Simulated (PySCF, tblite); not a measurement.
# C5H11GaN2S: geometry, infrared bands and NMR shifts

Wanted: the infrared bands and NMR shifts of C5H11GaN2S (`N#CCC[S@@+]1CC[NH][GaH2-]1`), by calculation.

Computed with tblite 0.8.0 and PySCF 2.14.0, with density-fitted response routines of our own, on a single molecule in the gas phase. Atoms are numbered from 0 throughout.

## (1) The molecule as given

20 atoms, charge 0, multiplicity 1; geometry from: force field or distance geometry start.

Bonds of the start (Å): N0–C1 1.17, C1–C2 1.45, C2–C3 1.53, C3–S4 1.78, S4–C5 1.79, C5–C6 1.54, C6–N7 1.47, N7–Ga8 1.89, Ga8–S4 2.16, C2–H9 1.12, C2–H10 1.11, C3–H11 1.13, C3–H12 1.10, C5–H13 1.11, C5–H14 1.10, C6–H15 1.11, C6–H16 1.12, N7–H17 1.05, Ga8–H18 1.62, Ga8–H19 1.61.

## (2) Optimising the geometry with GFN2-xTB

The job: settings as JSON, then the geometry in Å.

```
{"job": {"kind": "relax", "xc": "GFN2-xTB", "basis": "xTB"}, "charge": 0, "multiplicity": 1}
N      4.582700    -1.023500     0.522400
C      3.653700    -0.329900     0.340200
C      2.507500     0.532000     0.133700
C      1.341600    -0.253700    -0.477700
S     -0.062900     0.800600    -0.740100
C     -1.430200    -0.142500    -1.410500
C     -2.181800    -0.862100    -0.279600
N     -2.603700     0.071500     0.779900
Ga    -1.099800     1.170800     1.122800
H      2.189100     0.974000     1.108000
H      2.788000     1.353700    -0.561200
H      1.041700    -1.085600     0.220100
H      1.644900    -0.700200    -1.431900
H     -2.114100     0.548600    -1.935600
H     -1.045900    -0.874200    -2.138900
H     -3.081600    -1.362800    -0.689500
H     -1.527500    -1.654000     0.158700
H     -2.805500    -0.491500     1.641700
H     -1.545000     2.720500     1.253000
H     -0.256300     0.619100     2.381300
```

Command:

```console
> OMP_NUM_THREADS=1 python probes_run.py task.json out
```

The driver reads the jobs from task.json and runs them one after another.

Standard output:

```text
step      E/eV     max force
  0    -721.79556    3.792
  1    -721.80967   13.001
  2    -722.39101    1.310
  3    -722.47135    0.793
  4    -722.52525    0.401
  5    -722.54990    0.384
  6    -722.57947    0.373
  7    -722.60385    0.363
  8    -722.62874    0.411
  9    -722.65096    0.352
 10    -722.66761    0.294
 11    -722.67962    0.285
 12    -722.69237    0.313
 13    -722.70571    0.343
 14    -722.71746    0.257
 15    -722.72663    0.237
 16    -722.73363    0.179
 17    -722.73909    0.173
 18    -722.74305    0.259
 19    -722.74364    0.395
 20    -722.74763    0.135
 21    -722.74970    0.162
 22    -722.75359    0.159
 23    -722.75585    0.141
 24    -722.75810    0.125
 25    -722.75948    0.100
 26    -722.76097    0.095
 27    -722.76211    0.075
 28    -722.76316    0.079
 29    -722.76418    0.081
 30    -722.76540    0.106
 31    -722.76691    0.116
 32    -722.76865    0.103
 33    -722.77038    0.081
 34    -722.77187    0.088
 35    -722.77318    0.086
 36    -722.77443    0.093
 37    -722.77557    0.085
 38    -722.77662    0.071
 39    -722.77770    0.080
 40    -722.77882    0.084
 41    -722.77990    0.084
 42    -722.78084    0.071
 43    -722.78158    0.071
 44    -722.78221    0.069
 45    -722.78284    0.058
 46    -722.78352    0.067
 47    -722.78419    0.064
 48    -722.78483    0.063
 49    -722.78546    0.056
 50    -722.78618    0.080
 51    -722.78709    0.090
 52    -722.78809    0.069
 53    -722.78901    0.067
 54    -722.78983    0.062
 55    -722.79070    0.077
 56    -722.79172    0.092
 57    -722.79280    0.085
 58    -722.79376    0.084
 59    -722.79461    0.063
 60    -722.79537    0.067
 61    -722.79603    0.059
 62    -722.79665    0.065
 63    -722.79724    0.063
 64    -722.79789    0.065
 65    -722.79872    0.091
 66    -722.79963    0.116
 67    -722.80073    0.128
 68    -722.80194    0.068
 69    -722.80238    0.053
 70    -722.80295    0.066
 71    -722.80358    0.086
 72    -722.80425    0.106
 73    -722.80487    0.082
 74    -722.80548    0.052
 75    -722.80610    0.098
 76    -722.80678    0.116
 77    -722.80745    0.129
 78    -722.80824    0.091
 79    -722.80902    0.051
 80    -722.80938    0.038
 81    -722.80977    0.070
 82    -722.81018    0.050
 83    -722.81057    0.052
 84    -722.81100    0.043
 85    -722.81142    0.057
 86    -722.81183    0.086
 87    -722.81211    0.045
 88    -722.81227    0.020
 89    -722.81237    0.022
 90    -722.81249    0.035
 91    -722.81263    0.041
 92    -722.81279    0.029
 93    -722.81293    0.030
 94    -722.81307    0.026
 95    -722.81323    0.040
 96    -722.81341    0.045
 97    -722.81359    0.035
 98    -722.81376    0.039
 99    -722.81396    0.037
100    -722.81422    0.047
101    -722.81457    0.054
102    -722.81494    0.044
103    -722.81528    0.050
104    -722.81563    0.081
105    -722.81587    0.212
106    -722.81644    0.054
107    -722.81697    0.127
108    -722.81747    0.126
109    -722.81790    0.056
110    -722.81848    0.061
111    -722.81904    0.112
112    -722.81936    0.063
113    -722.81950    0.051
114    -722.81970    0.040
115    -722.81998    0.055
116    -722.82023    0.052
117    -722.82044    0.030
118    -722.82061    0.029
119    -722.82080    0.037
120    -722.82099    0.044
121    -722.82116    0.031
122    -722.82131    0.034
123    -722.82147    0.033
124    -722.82162    0.035
125    -722.82178    0.030
126    -722.82194    0.021
127    -722.82205    0.025
128    -722.82211    0.019
129    -722.82216    0.019
130    -722.82222    0.017
131    -722.82230    0.023
132    -722.82238    0.027
133    -722.82243    0.019
134    -722.82247    0.014
135    -722.82249    0.012
136    -722.82252    0.009
```

Relaxation path: (not every step is listed)

```csv
step,energy from step 0 (eV),largest force (eV/Å)
0,0.0000,3.7921
1,-0.0141,13.0005
2,-0.5955,1.3102
3,-0.6758,0.7929
4,-0.7297,0.4006
5,-0.7543,0.3836
6,-0.7839,0.3735
7,-0.8083,0.3626
8,-0.8332,0.4108
20,-0.9521,0.1347
32,-0.9731,0.1028
44,-0.9866,0.0694
56,-0.9962,0.0919
68,-1.0064,0.0680
80,-1.0138,0.0382
92,-1.0172,0.0292
104,-1.0201,0.0813
116,-1.0247,0.0524
128,-1.0265,0.0194
131,-1.0267,0.0227
132,-1.0268,0.0267
133,-1.0269,0.0188
134,-1.0269,0.0140
135,-1.0269,0.0121
136,-1.0270,0.0093
```

Distances of close pairs at the start and the end, largest changes first:

```csv
bond,before (Å),after (Å),change (Å)
S4–Ga8,2.164,2.487,+0.323
Ga8–H18,1.618,1.549,-0.068
Ga8–H19,1.612,1.554,-0.059
C3–S4,1.776,1.831,+0.055
N7–Ga8,1.894,1.852,-0.043
N7–H17,1.049,1.012,-0.037
C3–H11,1.126,1.095,-0.032
N0–C1,1.174,1.142,-0.031
```

The next job starts from the end point, and lists it.

## (3) Infrared spectrum with GFN2-xTB

The job: settings as JSON, then the geometry in Å.

```
{"job": {"kind": "ir", "xc": "GFN2-xTB", "basis": "xTB"}, "charge": 0, "multiplicity": 1}
N      4.230431    -1.304011     0.738361
C      3.458260    -0.518672     0.435994
C      2.471370     0.457105     0.043018
C      1.153027    -0.233339    -0.296213
S     -0.033894     1.036214    -0.872873
C     -1.440237     0.022153    -1.427835
C     -1.902618    -0.981263    -0.378342
N     -1.952024    -0.347276     0.928463
Ga    -1.184151     1.292173     1.316886
H      2.321238     1.162080     0.868908
H      2.846280     1.009813    -0.823755
H      0.739964    -0.722003     0.592280
H      1.283902    -0.955150    -1.103129
H     -2.225805     0.757911    -1.616031
H     -1.159984    -0.464449    -2.361888
H     -2.892026    -1.345118    -0.690713
H     -1.221647    -1.849261    -0.384131
H     -2.522016    -0.887835     1.565918
H     -1.980162     2.610358     1.145582
H      0.004945     1.271248     2.316463
```

Standard output:

```text
mode    cm-1     km/mol
  1      40.4      3.30
  2      53.3      1.04
  3      72.5      4.70
  4      96.2      6.12
  5     142.2      1.14
  6     183.1     14.36
  7     190.9      3.68
  8     229.7     26.68
  9     249.8      5.30
 10     303.8     13.41
 11     324.0    113.48
 12     374.1      6.91
 13     389.6      1.67
 14     428.9     52.59
 15     476.3     40.63
 16     509.0     17.78
 17     532.2    193.55
 18     566.5    203.90
 19     675.0      2.95
 20     736.0    249.01
 21     749.1     50.31
 22     782.5     11.02
 23     835.5      6.86
 24     951.5      4.70
 25     963.2      0.86
 26     978.8      6.27
 27    1019.2      5.18
 28    1066.7      5.62
 29    1082.9      0.83
 30    1106.5     54.46
 31    1147.8      0.95
 32    1164.8     15.66
 33    1201.3      6.24
 34    1216.9      0.71
 35    1242.3     56.81
 36    1252.8      6.20
 37    1289.4     31.93
 38    1348.6      3.23
 39    1416.2      7.63
 40    1420.2      2.43
 41    1422.5      1.51
 42    1504.7      2.48
 43    1683.5    450.64
 44    1709.0    288.68
 45    2416.8    208.50
 46    2812.1     69.01
 47    2878.7     63.77
 48    2917.0      1.48
 49    2933.9      2.18
 50    2961.9      6.15
 51    2963.8      5.97
 52    2985.2      5.78
 53    2987.6     16.01
 54    3402.1      3.61
```

The strongest bands and the atoms that carry them (share of the mass-weighted mode):

```csv
cm⁻¹,km/mol,atoms
324,113.5,"H17 70 %, N7 12 %"
532,193.6,"H19 38 %, H18 32 %, N7 18 %"
566,203.9,"N7 43 %, H19 12 %"
736,249.0,"H19 45 %, H18 39 %"
1684,450.6,H19 96 %
1709,288.7,H18 97 %
2417,208.5,"C1 60 %, N0 39 %"
2812,69.0,H16 82 %
```

## (4) Nuclear shieldings: PBE0/pcSseg-1

Same as in step 3 but for these lines:

```diff
@@ -1,2 +1,2 @@
-{"job": {"kind": "ir", "xc": "GFN2-xTB", "basis": "xTB"}, "charge": 0, "multiplicity": 1}
+{"job": {"kind": "nmr", "xc": "PBE0", "basis": "pcSseg-1"}, "charge": 0, "multiplicity": 1}
 N      4.230431    -1.304011     0.738361
```

With the program's defaults for keys left out, this is: GIAO PBE0/pcSseg-1 NMR shielding, non-relativistic, gas phase.

Standard output:

```text
coarse grid: 77064 points
cycle   1  E = -2628.5361861784  dE =  5.480e-01  |g| = 1.069e+00  |ddm| = 4.249e+00
cycle   2  E = -2628.3090439268  dE =  2.271e-01  |g| = 1.504e+00  |ddm| = 1.821e+00
cycle   3  E = -2628.6403245615  dE = -3.313e-01  |g| = 3.661e-01  |ddm| = 1.359e+00
cycle   4  E = -2628.6664113831  dE = -2.609e-02  |g| = 1.057e-01  |ddm| = 2.771e-01
cycle   5  E = -2628.6682165960  dE = -1.805e-03  |g| = 3.071e-02  |ddm| = 9.704e-02
cycle   6  E = -2628.6684151664  dE = -1.986e-04  |g| = 6.748e-03  |ddm| = 3.454e-02
cycle   7  E = -2628.6684227133  dE = -7.547e-06  |g| = 1.396e-03  |ddm| = 7.903e-03
final grid: 162152 points
cycle   8  E = -2628.6683384834  dE = -2.364e-07  |g| = 1.502e-03  |ddm| = 5.096e-03
cycle   9  E = -2628.6683383008  dE =  1.826e-07  |g| = 1.922e-03  |ddm| = 3.960e-03
cycle  10  E = -2628.6683389976  dE = -6.968e-07  |g| = 2.432e-04  |ddm| = 2.046e-03
cycle  11  E = -2628.6683390089  dE = -1.126e-08  |g| = 3.315e-05  |ddm| = 2.573e-04
cycle  12  E = -2628.6683390091  dE = -1.919e-10  |g| = 1.032e-05  |ddm| = 3.744e-05
converged SCF energy = -2628.6683390091

GIAO shielding tensors (ppm)
atom      isotropic    diamagn.    paramagn.     s11        s22        s33       span
  0 N      -35.254     338.372    -373.626   -205.568   -201.000    300.805    506.373
  1 C       65.448     257.536    -192.088    -51.766    -46.654    294.763    346.530
  2 C      170.905     246.599     -75.694    156.364    168.725    187.627     31.264
  3 C      151.586     254.969    -103.383    133.027    145.009    176.723     43.696
  4 S      550.262    1059.011    -508.749    386.686    522.746    741.353    354.667
  5 C      142.392     252.975    -110.583    113.913    153.814    159.449     45.536
  6 C      139.408     244.193    -104.784    120.162    126.317    171.745     51.583
  7 N      257.949     324.414     -66.465    192.903    241.568    339.375    146.473
  8 Ga    1405.968    2639.368   -1233.401   1314.504   1410.361   1493.038    178.533
  9 H       28.964      27.813       1.152     22.888     30.748     33.257     10.368
 10 H       29.345      26.549       2.796     23.283     29.648     35.104     11.821
 11 H       28.285      33.010      -4.725     21.748     30.917     32.189     10.441
 12 H       29.164      33.365      -4.201     23.261     28.924     35.306     12.045
 13 H       28.832      30.697      -1.865     23.414     25.396     37.686     14.273
 14 H       28.569      31.067      -2.498     22.249     27.035     36.421     14.172
 15 H       27.803      27.994      -0.191     22.009     25.959     35.441     13.433
 16 H       28.126      31.130      -3.004     24.277     25.170     34.931     10.654
 17 H       32.244      31.830       0.415     21.303     29.228     46.203     24.900
 18 H       26.748      29.327      -2.579     20.092     20.852     39.299     19.206
 19 H       26.881      29.585      -2.704     19.866     23.164     37.613     17.747
```

It took 1.9 min on 1 thread of Arm Neoverse N1, shared host; peak memory 1 GiB.

Shifts follow as δ = σ(reference) − σ, with reference shieldings (ppm) from runs at the same level and on the same kind of geometry: 1H TMS 31.72, 13C TMS 186.9, 15N NH3 267.7, 33S CS2 504. The references are single molecules in the gas phase, so shifts against H2O, NH3, PH3, H3PO4 or CFCl3 are not on the usual liquid scales and can be off by tens of ppm.

```csv
atoms,environment,σ (ppm),δ (ppm)
C1,nitrile carbon,65.4,121.5
C6,sp3 CH2 bonded to N,139.4,47.5
C5,sp3 CH2 bonded to S,142.4,44.5
C3,sp3 CH2 bonded to S,151.6,35.3
C2,sp3 CH2 α to a nitrile,170.9,16.0
H18,"hydrogen on a Ga bonded to N, S, in a 5-membered ring",26.75,4.97
H19,"hydrogen on a Ga bonded to N, S, in a 5-membered ring",26.88,4.84
H15,hydrogen on an sp3 CH2 bonded to N,27.80,3.91
H16,hydrogen on an sp3 CH2 bonded to N,28.13,3.59
H11,hydrogen on an sp3 CH2 bonded to S,28.28,3.43
H14,hydrogen on an sp3 CH2 bonded to S,28.57,3.15
H13,hydrogen on an sp3 CH2 bonded to S,28.83,2.88
H9,hydrogen on an sp3 CH2 α to a nitrile,28.96,2.75
H12,hydrogen on an sp3 CH2 bonded to S,29.16,2.55
H10,hydrogen on an sp3 CH2 α to a nitrile,29.35,2.37
H17,"hydrogen on a nitrogen bonded to C, Ga, in a 5-membered ring",32.24,-0.53
N0,nitrile nitrogen,-35.3,303.0
N7,"nitrogen bonded to C, Ga, H, in a 5-membered ring",257.9,9.8
S4,"sulfur bonded to 2 C, Ga, in a 5-membered ring",550,-47
Ga8,"Ga bonded to N, S, 2 H, in a 5-membered ring",1406,–
```

Charges from the same density, by scheme (e):

```csv
atoms,Mulliken,IAO,Hirshfeld,ESP fit
N0,-0.23,-0.24,-0.22,-0.48
C1,0.06,0.14,0.09,0.43
C2,-0.17,-0.30,-0.04,-0.40
C3,-0.36,-0.32,-0.05,0.03
S4,-0.04,0.27,0.14,-0.13
C5,-0.32,-0.34,-0.06,-0.31
C6,0.03,-0.13,-0.03,0.03
N7,-0.79,-0.69,-0.31,-0.80
Ga8,0.59,0.42,0.29,0.71
```

Mayer bond orders: N0–C1 3.07, C1–C2 1.03, C2–C3 1.01, C3–S4 0.95, S4–C5 0.96, C5–C6 1.01, C6–N7 1.02, N7–Ga8 0.74, Ga8–S4 0.35.

Ring of atoms S4, C5, C6, N7, Ga8: NICS(0) -6.8, NICS(1) -3.5, NICS(1)zz -4.3 ppm (means of both faces).

## (5) Summary of results

| quantity | value |
| --- | --- |
| strongest single infrared mode (GFN2-xTB) | 1684 cm⁻¹, 451 km/mol |
| zero-point energy (GFN2-xTB) | 92.0 kcal/mol |
| 13C shifts against TMS (PBE0/pcSseg-1) | 121.5, 47.5, 44.5, 35.3, 16.0 ppm |
| 1H shifts against TMS (PBE0/pcSseg-1) | 4.97, 4.84, 3.91, 3.59, 3.43, 3.15, 2.88, 2.75, 2.55, 2.37, -0.53 ppm |
| 15N shifts against NH3 (PBE0/pcSseg-1) | 303.0, 9.8 ppm |
| 33S shifts against CS2 (PBE0/pcSseg-1) | -47 ppm |
| shieldings of Ga (PBE0/pcSseg-1) | Ga8 1406.0 ppm |

**Reading.** Over 136 steps the energy fell by 1.027 eV; of the close pairs, S4–Ga8 changed most, 2.164 to 2.487 Å. No mode is imaginary among the 54: a minimum at this level. The strongest single mode, at 1684 cm⁻¹, moves mainly H19. Unscaled tight-binding wavenumbers are off by several per cent, some by more. Its intensities can rank the bands wrongly. C1 (nitrile carbon) lies farthest downfield among carbon, at 121.5 ppm; this is the usual window of a C≡N carbon, which has no attached hydrogen. At PBE0/pcSseg-1: The widest tensor belongs to N0: span 506 ppm, with a paramagnetic part of -374 ppm. Spin-orbit coupling is left out, which matters for shieldings and couplings at and beside the heavy atoms.
